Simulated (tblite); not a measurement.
# GFN1-xTB run of Si2H2SF2 (SMILES F[Si]1(F)[SiH2]S1)

Aim: a geometry optimisation of Si2H2SF2. 

Program for the calculation: tblite 0.8.0.

12 further runs of the same task are left out: 12 set aside as unsound or not needed.

## Step 1: The molecule

The species is Si2H2SF2 (7 atoms), meant as a singlet with charge 0. As SMILES, `F[Si]1(F)[SiH2]S1`. The coordinates come from a GFN2-xTB relaxation. The run starts from this shape.

Bond lengths: F1–Si2 1.598 Å, Si2–F3 1.598 Å, Si2–Si4 2.251 Å, Si2–S5 2.197 Å, Si4–S5 2.202 Å, Si4–H6 1.454 Å, Si4–H7 1.454 Å. Some angles: F1–Si2–F3 98.8°, F1–Si2–Si4 130.8°, F1–Si2–S5 114.4°, F3–Si2–Si4 129.4°, F3–Si2–S5 114.3°, Si4–Si2–S5 59.3°, Si2–Si4–S5 59.1°, Si2–S5–Si4 61.6°, Si2–Si4–H6 120.4°, Si2–Si4–H7 120.2°.

## Step 2: A geometry optimisation at GFN1-xTB

Contents of input.xyz:

```xyz
7
start geometry
F      1.042330    -0.929730     1.984080
Si     0.449900    -0.805820     0.504700
F      0.738050    -2.295440     0.001520
Si    -0.798780     0.806800    -0.448080
S      1.386200     0.758930    -0.720630
H     -1.266890     1.936120     0.339500
H     -1.550810     0.529140    -1.661100
```

Contents of script.py:

```python
"""GFN1-xTB geometry optimisation"""
import json
import numpy as np
from tblite.interface import Calculator
from tblite.interface import symbols_to_numbers
from scipy.optimize import minimize

symbols = list(map(str, np.loadtxt("input.xyz", skiprows=2, usecols=0, dtype=str, ndmin=1)))
numbers = np.array(symbols_to_numbers(symbols))
positions = np.loadtxt("input.xyz", skiprows=2, usecols=(1, 2, 3), ndmin=2) / 0.5291772

tb = Calculator("GFN1-xTB", numbers, positions, charge=0, uhf=0)
tb.set("verbosity", 0)
tb.set("accuracy", 0.01)
last, frames, energies, grads = [None], [], [], []

def fun(x):
    tb.update(x.reshape(-1, 3))
    last[0] = tb.singlepoint(last[0])
    return float(last[0].get('energy')), last[0].get('gradient').ravel()

def show(x):
    e, g = fun(x)
    frames.append(x.reshape(-1, 3).tolist())
    energies.append(e)
    grads.append(g.reshape(-1, 3).tolist())
    print(f"{len(energies) - 1:4d} {e:16.9f} {np.abs(g).max():12.3e} {np.linalg.norm(g):12.3e}")

print("step      energy/Eh       max grad     grad norm")
show(positions.ravel())
opt = minimize(fun, positions.ravel(), jac=True, method="BFGS", callback=show, options={"gtol": 3e-05, "maxiter": 500})
print("converged:", opt.success, "-", opt.message)
fun(opt.x)
wfn = last[0]
final = opt.x.reshape(-1, 3)
print("final geometry (angstrom)")
for s, p in zip(symbols, final * 0.529177210903):
    print(f"{s:<2} {p[0]:12.6f} {p[1]:12.6f} {p[2]:12.6f}")
print(f"E(total): {wfn.get('energy') * 2625.4996:.8f} kJ/mol")
eps = np.atleast_2d(wfn.get("orbital-energies")) * 27.211386
occ = np.atleast_2d(wfn.get("orbital-occupations"))
filled = occ.sum(axis=0) if eps.shape[0] == 1 else occ[0]
homo = np.nonzero(filled > 0.5)[0].max()
print("  MO   occupation   energy/eV")
for i in range(max(0, homo - 4), min(eps.shape[1], homo + 5)):
    print(f"{i + 1:4d} {filled[i]:10.4f} {eps[0, i]:12.4f}")
mu = wfn.get("dipole") * 2.541746
print(f"dipole: {np.linalg.norm(mu):.4f} D, components " + " ".join(f"{c:.4f}" for c in mu))
q = wfn.get("charges")
print("Charges:", " ".join(f"{s}{i + 1}={c:+.4f}" for i, (s, c) in enumerate(zip(symbols, q))))
out = {k: np.asarray(wfn.get(k)).tolist() for k in ("energy", "gradient", "charges", "dipole", "orbital-energies", "orbital-occupations")}
out.update(symbols=symbols, positions=(positions * 0.529177210903).tolist(), final=final.tolist(), frames=frames, step_energies=energies, grads=grads, success=bool(opt.success))
json.dump(out, open("results.json", "w"))
```

Launch:

```bash
$ python script.py
```

Output:

```text
step      energy/Eh       max grad     grad norm
   0    -18.959466234    2.146e-02    3.112e-02
   1    -18.960315247    1.532e-02    2.381e-02
   2    -18.961460657    5.295e-03    1.413e-02
   3    -18.961812057    6.160e-03    1.561e-02
   4    -18.962153174    8.148e-03    1.471e-02
   5    -18.962566146    6.008e-03    8.430e-03
   6    -18.962658067    2.844e-03    5.708e-03
   7    -18.962706462    2.641e-03    5.355e-03
   8    -18.962771748    2.628e-03    5.565e-03
   9    -18.962828447    2.264e-03    5.099e-03
  10    -18.962866516    2.013e-03    3.741e-03
  11    -18.962885143    1.476e-03    2.551e-03
  12    -18.962894075    8.242e-04    1.736e-03
  13    -18.962898098    4.782e-04    1.109e-03
  14    -18.962899755    3.923e-04    8.338e-04
  15    -18.962900893    3.407e-04    8.029e-04
  16    -18.962902196    3.358e-04    8.256e-04
  17    -18.962903387    4.014e-04    7.390e-04
  18    -18.962904210    3.051e-04    6.062e-04
  19    -18.962904813    2.015e-04    5.761e-04
  20    -18.962905462    2.713e-04    5.950e-04
  21    -18.962906076    2.263e-04    4.979e-04
  22    -18.962906386    1.013e-04    2.712e-04
  23    -18.962906471    6.336e-05    1.667e-04
  24    -18.962906514    9.333e-05    1.741e-04
  25    -18.962906586    1.223e-04    2.223e-04
  26    -18.962906707    1.375e-04    2.830e-04
  27    -18.962906893    1.491e-04    3.192e-04
  28    -18.962907061    1.119e-04    2.585e-04
  29    -18.962907132    6.187e-05    1.647e-04
  30    -18.962907175    7.494e-05    1.395e-04
  31    -18.962907212    1.018e-04    1.729e-04
  32    -18.962907275    1.235e-04    2.245e-04
  33    -18.962907386    1.398e-04    2.821e-04
  34    -18.962907569    1.445e-04    3.295e-04
  35    -18.962907813    1.276e-04    3.098e-04
  36    -18.962907913    7.416e-05    1.911e-04
  37    -18.962907955    2.243e-05    5.412e-05
converged: True - Optimization terminated successfully.
final geometry (angstrom)
F      1.056962    -0.892730     2.005295
Si     0.428286    -0.862825     0.539477
F      0.763761    -2.313231    -0.033680
Si    -0.729032     0.805154    -0.456015
S      1.365115     0.745257    -0.715953
H     -1.305378     1.921841     0.281365
H     -1.579714     0.596534    -1.620499
E(total): -49787.10725115 kJ/mol
  MO   occupation   energy/eV
  11     2.0000     -13.2797
  12     2.0000     -12.8260
  13     2.0000     -12.1941
  14     2.0000     -11.4909
  15     2.0000     -10.4440
  16     0.0000      -6.4890
  17     0.0000      -5.9786
  18     0.0000      -4.9234
  19     0.0000      -3.6059
dipole: 2.6807 D, components -2.5054 0.9128 -0.2750
Charges: F1=-0.2293 Si2=+0.5134 F3=-0.2293 Si4=+0.2680 S5=-0.1831 H6=-0.0698 H7=-0.0698
```

Run time: 1.7 s. Hardware: 1 thread of Intel Xeon at 2.50GHz (Skylake/Cascade Lake), shared host.

The path in brief:

```csv
step,energy from the first frame kept (eV),largest force (eV/Å)
0,0.0000,1.1143
2,-0.0543,0.3645
4,-0.0731,0.4337
6,-0.0869,0.1990
8,-0.0899,0.1841
10,-0.0925,0.1243
12,-0.0933,0.0575
14,-0.0934,0.0216
16,-0.0935,0.0191
18,-0.0936,0.0157
20,-0.0936,0.0166
22,-0.0936,0.0066
24,-0.0936,0.0054
26,-0.0936,0.0099
28,-0.0936,0.0067
30,-0.0936,0.0039
32,-0.0936,0.0080
34,-0.0936,0.0110
36,-0.0937,0.0054
37,-0.0937,0.0016
```

After the run. Bond lengths: F1–Si2 1.595 Å, Si2–F3 1.595 Å, Si2–Si4 2.261 Å, Si2–S5 2.245 Å, Si4–S5 2.111 Å, Si4–H6 1.457 Å, Si4–H7 1.457 Å. Some angles: F1–Si2–F3 103.3°, F1–Si2–Si4 128.3°, F1–Si2–S5 111.3°, F3–Si2–Si4 128.3°, F3–Si2–S5 111.3°, Si4–Si2–S5 55.9°, Si2–Si4–S5 61.7°, Si2–S5–Si4 62.5°, Si2–Si4–H6 123.0°, Si2–Si4–H7 123.0°.

## Step 3: Results

At GFN1-xTB:

| quantity | value |
| --- | --- |
| total energy at the end | -18.96291 Eh |
| dipole moment | 2.68 D |
| HOMO energy | -10.44 eV |
| LUMO energy | -6.49 eV |
| HOMO–LUMO gap | 3.95 eV |

In words: At the final geometry: Bond lengths: F1–Si2 1.595 Å, Si2–F3 1.595 Å, Si2–Si4 2.261 Å, Si2–S5 2.245 Å, Si4–S5 2.111 Å, Si4–H6 1.457 Å, Si4–H7 1.457 Å. Some angles: F1–Si2–F3 103.3°, F1–Si2–Si4 128.3°, F1–Si2–S5 111.3°, F3–Si2–Si4 128.3°, F3–Si2–S5 111.3°, Si4–Si2–S5 55.9°, Si2–Si4–S5 61.7°, Si2–S5–Si4 62.5°, Si2–Si4–H6 123.0°, Si2–Si4–H7 123.0°. The optimisation took 37 steps and changed the energy by -0.094 eV. Mulliken charges run from -0.23 on F1 to +0.51 on Si2.
